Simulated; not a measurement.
# Tm3C2: properties of a relaxed candidate

Aim: for this structure of Tm3C2, compute bands, density of states and charges.

Program: an electronic-structure code. Level of theory: DFT PBE, scalar-relativistic, plane waves, PAW; 4f electrons in the core of a trivalent norm-conserving potential. These are calculated values, not measurements.

1 further run of the same task is left out (it didn't finish). Runs told in other sessions of the task aren't counted.

## Step 1: The system as given

Symmetry: Pm-3m, No. 221, cubic system. Conventional cell: a = 4.606 Å, b = 4.606 Å, c = 4.606 Å, α = 90.00°, β = 90.00°, γ = 90.00°. Tm (site symmetry 4/mmm) has 6 C at 2.30 to 3.26 Å and 8 Tm at 3.26 Å in its first shell of neighbours. Around C (site symmetry m-3m) lie 6 Tm at 2.30 Å. C (site symmetry m-3m) is surrounded by 12 Tm at 3.26 Å.

Coordinates:

```cif
data_structure
_symmetry_space_group_name_H-M 'Pm-3m'
_symmetry_Int_Tables_number 221
_cell_length_a 4.6059
_cell_length_b 4.6059
_cell_length_c 4.6059
_cell_angle_alpha 90.000
_cell_angle_beta 90.000
_cell_angle_gamma 90.000
_cell_volume 97.71
loop_
_atom_site_label
_atom_site_type_symbol
_atom_site_symmetry_multiplicity
_atom_site_Wyckoff_symbol
_atom_site_fract_x
_atom_site_fract_y
_atom_site_fract_z
_atom_site_occupancy
Tm1 Tm 3 d 0.50000 0.00000 0.00000 1
C1 C 1 a 0.00000 0.00000 0.00000 1
C2 C 1 b 0.50000 0.50000 0.50000 1
```

The cell was relaxed beforehand at this level, from a generated guess; it is a trial structure. At a tolerance of 0.05 Å it has space group Pm-3m (No. 221); it has 19.54 Å³/atom, an uncorrected energy of +0.45 eV/atom over the elements.

## Step 2: Bands, states and charges

input.yaml

```yaml
crystal:
  lattice:
    - [4.6058593793, 0.0, 0.0]
    - [0.0, 4.6058593793, 0.0]
    - [0.0, 0.0, 4.6058593793]
  atoms:
    - { symbol: Tm, position: [0.5, 0.0, 0.0] }
    - { symbol: Tm, position: [0.0, 0.5, 0.0] }
    - { symbol: Tm, position: [0.0, 0.0, 0.5] }
    - { symbol: C, position: [0.0, 0.0, 0.0] }
    - { symbol: C, position: [0.5, 0.5, 0.5] }
basis:
  ecutwfc: 690
kpoints:
  mp_grid: { grid: [8, 8, 8] }
  band_path:
    path:
      - [[0.0, 0.0, 0.0], [0.0, 0.5, 0.0], [0.5, 0.5, 0.0], [0.0, 0.0, 0.0], [0.5, 0.5, 0.5], [0.0, 0.5, 0.0]]
      - [[0.5, 0.5, 0.5], [0.5, 0.5, 0.0]]
    npoints: 14
hamiltonian:
  xc: pbe
  pseudopotentials:
    kind: paw
    paw: { Tm: "pseudopotentials/pbe/nc/lanthanide_3plus/Tm.nc.paw" }
scf:
  occupations: { method: gaussian, width: 0.1 }
  n_extra_bands: 12
output:
  forces: true
  stress: true
  eigenvalues: true
  populations: true
  dos: { projected: true, de: 0.02, nscf_kmesh: { grid: [10, 10, 10] } }
  bader: true
```

The run is started by

```console
dft run input.yaml --threads 1 --pin off --max-ram 2560MiB --backend cpu --events-out ev --progress --plain --runs-dir out
```

What it wrote:

```text
Error: output.bader: true with hamiltonian.pseudopotentials: <unaugmented record beside PAW files> — this reads the all-electron partial waves of every species, and a norm-conserving record has none; drop the request, or put every species on PAW files
```

Wall time 0.03 s (1 thread of Arm Neoverse V2, shared host); peak memory 0.063 GiB.

The input was turned down before any cycle.

## Step 3: Static run: bands, density of states and charges

Changes to input.yaml since step 2:

```diff
@@ -15,7 +15,2 @@
   mp_grid: { grid: [8, 8, 8] }
-  band_path:
-    path:
-      - [[0.0, 0.0, 0.0], [0.0, 0.5, 0.0], [0.5, 0.5, 0.0], [0.0, 0.0, 0.0], [0.5, 0.5, 0.5], [0.0, 0.5, 0.0]]
-      - [[0.5, 0.5, 0.5], [0.5, 0.5, 0.0]]
-    npoints: 14
 hamiltonian:
@@ -34,2 +29,6 @@
   dos: { projected: true, de: 0.02, nscf_kmesh: { grid: [10, 10, 10] } }
-  bader: true
+  bader: false
+  write_density: true
+  write_potential: true
+  elf: true
+  volumetric_format: npy
```

The run is started by

```console
dft run input.yaml --threads 1 --pin off --max-ram 2560MiB --backend cpu --events-out ev --progress --plain --runs-dir out
```

What it wrote, cut to the lines that bear on the results:

```text
Warning: RAYON_NUM_THREADS=1 ignored (pool sized by the plan → 1); use --threads N
Tm: read from a norm-conserving record beside PAW files; such a site has no one-centre terms, and under a hybrid no exact exchange with its core (scaled_semilocal), whatever hamiltonian.pseudopotentials.frozen_core_exchange says
scf.n_extra_bands = 12 over 21 filled bands (N_el = 41.0): the run solves 33 bands
[...]
Pseudopotentials: kind: paw
Pseudopotential: Tm, nc, valence charge 11, recommended cutoff 680.284656 eV (normal), <dir>
Pseudopotential: C, paw, valence charge 4, recommended cutoff 420 eV (normal), C.paw
Functional definition: PBE
[...]
Crystal: 5 atoms, lattice volume = 97.708 Å³
Basis set: ecut = 690 eV, 3959 PW (Γ), exchange–correlation on 80×80×80 points (8 copies of the dense FFT grid, shifted against one another)
[...]
NSCF: frozen V_eff on 56 k-points
SCF converged after 9 iterations
Free energy (F): -4243.205264 eV
[...]
E sigma→0 (E₀):  -4243.201249 eV
Entropy (-TS):   -0.008029 eV (-1.606 meV/atom)
Fermi energy:    10.919548 eV
[...]
--- Forces (eV/Å), atoms counted from 1 ---
  atom   1  Tm     0.00000000    -0.00000000     0.00000000
  atom   2  Tm     0.00000000     0.00000000    -0.00000000
  atom   3  Tm     0.00000000     0.00000000     0.00000000
  atom   4  C     -0.00000000    -0.00000000     0.00000000
  atom   5  C      0.00000000    -0.00000000    -0.00000000
[...]
--- Stress (GPa, compression-positive) ---
       -0.006615      -0.000000       0.000000
       -0.000000      -0.006615       0.000000
        0.000000      -0.000000      -0.006615
  P = ⅓ Tr σ = -0.0066 GPa (-0.066 kbar)
--- Band table (eV; the first three rows and the last of 35) ---
[...]
--- Löwdin populations: 5 sites ---
  site symbol       q [e]
     0     Tm     10.5076
     1     Tm     10.5076
     2     Tm     10.5076
     3      C      4.6767
     4      C      4.6813
  spilling = 0.002903 (of n_electrons = 41.000000)
```

It took 26 s on 1 thread of Arm Neoverse V2, shared host; peak memory 0.48 GiB.

Per atom:

| atom | Löwdin electrons |
| --- | --- |
| Tm1 | 10.51 |
| Tm2 | 10.51 |
| Tm3 | 10.51 |
| C4 | 4.68 |
| C5 | 4.68 |

Counts of states by energy window (eV from the Fermi level), total and by projection:

| from | to | total | Tm 6s | Tm 5d | C 2p |
| --- | --- | --- | --- | --- | --- |
| -8 | -7 | 0.00 | 0.00 | 0.00 | 0.00 |
| -7 | -6 | 0.00 | 0.00 | 0.00 | 0.00 |
| -6 | -5 | 0.00 | 0.00 | 0.00 | 0.00 |
| -5 | -4 | 1.51 | 0.18 | 0.55 | 0.70 |
| -4 | -3 | 2.40 | 0.36 | 0.78 | 1.09 |
| -3 | -2 | 3.30 | 0.28 | 1.14 | 1.71 |
| -2 | -1 | 4.76 | 0.08 | 1.79 | 2.70 |
| -1 | 0 | 0.96 | 0.04 | 0.79 | 0.08 |
| 0 | 1 | 3.07 | 0.20 | 2.34 | 0.33 |
| 1 | 2 | 6.31 | 0.35 | 4.60 | 0.90 |
| 2 | 3 | 2.23 | 0.21 | 1.61 | 0.30 |
| 3 | 4 | 4.50 | 0.43 | 2.86 | 0.97 |
| 4 | 5 | 6.23 | 0.36 | 4.54 | 0.91 |
| 5 | 6 | 2.24 | 0.18 | 1.43 | 0.30 |

A further 28 or so states lie below the table's range.

Density in a lattice plane of the grid's cell (edges 4.61 and 4.61 Å, at 0.000 of the third edge), which holds Tm and C.

Ten even steps from '0' (0.07 e/Å³) to '9' (3.41 e/Å³):
```
444311114897679841111344
433211012589998521011233
222110001246664210001122
111000000012221000000011
110000000000000000000001
221100000000000000000112
664210000000000000001246
998520000000000000002589
679841000000000000014897
359941000000000000014995
679841000000000000014897
998520000000000000002589
664210000000000000001246
221100000000000000000112
110000000000000000000001
111000000012221000000011
222110001246664210001122
433211012589998521011233
444311114897679841111344
454321114995359941112345
```
Columns run along the first of these edges and rows up along the second, over one cell in 24 and 20 even steps from the bottom left corner. Atoms in the plane (fractional): Tm at (0.50, 0.00), Tm at (0.00, 0.50), C at (0.00, 0.00).

ELF in the same plane.

Ten even steps from ' ' (0.01) to '@' (0.86):
```
..--##%%%%++..--%%@@%%==::==%%@@%%--..++%%%%##--
**##%%@@%%++::::**@@@@@@%%@@@@@@**::::++%%@@%%##
%%%%%%%%%%++::..--**@@@@@@@@@@**--..::++%%%%%%%%
++********==::....::++**##**++::....::==********
....::::::::::..    ..........    ..::::::::::..
====--::........                  ........::--==
@@%%%%**--..    ..................    ..--**%%%%
%%%%@@@@##--..  ....::------::....  ..--##@@@@%%
::==%%@@@@++..  ..::--======--::..  ..++@@@@%%==
  ..##@@@@**..  ..::--======--::..  ..**@@@@##..
::==%%@@@@++..  ..::--======--::..  ..++@@@@%%==
%%%%@@@@##--..  ....::------::....  ..--##@@@@%%
@@%%%%**--..    ..................    ..--**%%%%
====--::........                  ........::--==
....::::::::::..    ..........    ..::::::::::..
++********==::....::++**##**++::....::==********
%%%%%%%%%%++::..--**@@@@@@@@@@**--..::++%%%%%%%%
**##%%@@%%++::::**@@@@@@%%@@@@@@**::::++%%@@%%##
..--##%%%%++..--%%@@%%==::==%%@@%%--..++%%%%##--
  ..++%%%%++..--%%@@##..  ..##@@%%--..++%%%%++..
```
Columns run along the first of these edges and rows up along the second, over one cell in 24 and 20 even steps from the bottom left corner. Atoms in the plane (fractional): Tm at (0.50, 0.00), Tm at (0.00, 0.50), C at (0.00, 0.00).

Both are smooth fields of the valence electrons: close to the nuclei they are not physical.

Maxima of ELF outside the ion cores: 0.82 in the shell around C, 0.7 Å from C; 0.82 beside C, off the lines to its neighbours, 0.8 Å from C.

## Step 4: A run with other settings

Changes to input.yaml since step 3:

```diff
@@ -13,2 +13,3 @@
   ecutwfc: 690
+  ecutrho_ratio: 0
 kpoints:
@@ -22,13 +23,6 @@
   occupations: { method: gaussian, width: 0.1 }
-  n_extra_bands: 12
+  max_iter: 80
 output:
   forces: true
+  eigenvalues: true
   stress: true
-  eigenvalues: true
-  populations: true
-  dos: { projected: true, de: 0.02, nscf_kmesh: { grid: [10, 10, 10] } }
-  bader: false
-  write_density: true
-  write_potential: true
-  elf: true
-  volumetric_format: npy
```

The run is started by

```console
dft run input.yaml --threads 1 --pin off --max-ram 2560MiB --backend cpu --events-out ev --progress --plain --runs-dir out
```

What it wrote:

```text
Error: invalid value for `basis.ecutrho_ratio`: must be in [1, 1024]; got 0
```

Run time: 0.03 s. Hardware: 1 thread of Arm Neoverse V2, shared host; peak memory 0.061 GiB.

## Step 5: What went wrong

The program refused the input before any cycle. Its message: «invalid value for `basis.ecutrho_ratio`: must be in [1, 1024]; got 0»

Look at the input: basis.ecutrho_ratio is 0. The number typed is not permitted for that setting.

Fix: delete basis.ecutrho_ratio (the default then holds).

## Step 6: Summary of results

```
                 quantity                 value
                      gap          none (metal)
states at the Fermi level  1.92 per eV per cell
```

It comes out metallic. Of the projected weight within 0.25 eV of the Fermi level, the largest part is Tm 5d (83 %). Spin-orbit coupling is left out, which matters for the bands of Tm. The lanthanide's 4f electrons sit in the core of its potential, so it is trivalent by construction and shows no f bands or moments.

